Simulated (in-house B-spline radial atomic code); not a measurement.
# Mc³⁺: ionisation energy by several methods

The task here is to estimate one member of a computed series from the others.

Program: in-house B-spline radial atomic code version 1. Level of theory: Dirac-Coulomb, several functionals, exact exchange averaged over the configuration; spherical all-electron atom at the radial basis limit. These are calculated values, not measurements, unless marked.

## Starting point

- element: moscovium (Z = 115)
- charge: +3
- electrons: 112
- configuration: [Rn] 5f14 6d10 7s2
- nucleus: Fermi, rms radius 6.104 fm

The outer shells:

[Rn] 5f14 6d10 7s2
```
[Rn] core
5f [↑↓][↑↓][↑↓][↑↓][↑↓][↑↓][↑↓]
6d [↑↓][↑↓][↑↓][↑↓][↑↓]
7s [↑↓]
```

The configuration is taken from the isoelectronic series, and need not be the lowest at this charge.

Set-up of the first run:

Settings of the run:

```ini
Z = 115
electrons = 112.0
configuration = [Rn] 5f14 6d10 7s2
hamiltonian = dirac
method = camb3lyp
spin_polarised = False
nucleus = fermi
rms_radius = 6.103572572549927
mass_number = 290
atomic_mass = 290.196235
speed_of_light = 137.035999084
exact_exchange = averaged over the configuration
```

Command:

```
$ python run_scf.py task.json out
```

task.json lists these runs, among others, and the program works through them in turn.

Steps of the session up to this table: CAM-B3LYP, a range-separated hybrid; BHandHLYP, a global hybrid; B97-1, a global hybrid; ωB97X, a range-separated hybrid.

One table of the session follows, with a row left open; its other results are not shown here.

```
   method  ΔSCF (eV)  with Breit, QED, recoil (eV)
BHandHLYP     48.116                        47.943
    B97-1     48.352                        48.182
CAM-B3LYP          ?                             ?
    ωB97X     48.039                        47.870
```

Q: Estimate the row for CAM-B3LYP from the others.

As computed: ΔSCF (eV): 48.394; with Breit, QED, recoil (eV): 48.226. In the column «ΔSCF (eV)» it is the highest.

Limits of these values: Relativistic terms that a run leaves out are large in so heavy an atom.

Timing: 4 timed runs behind this needed 3.4 to 22 s of wall time each, on one thread (processor not recorded).
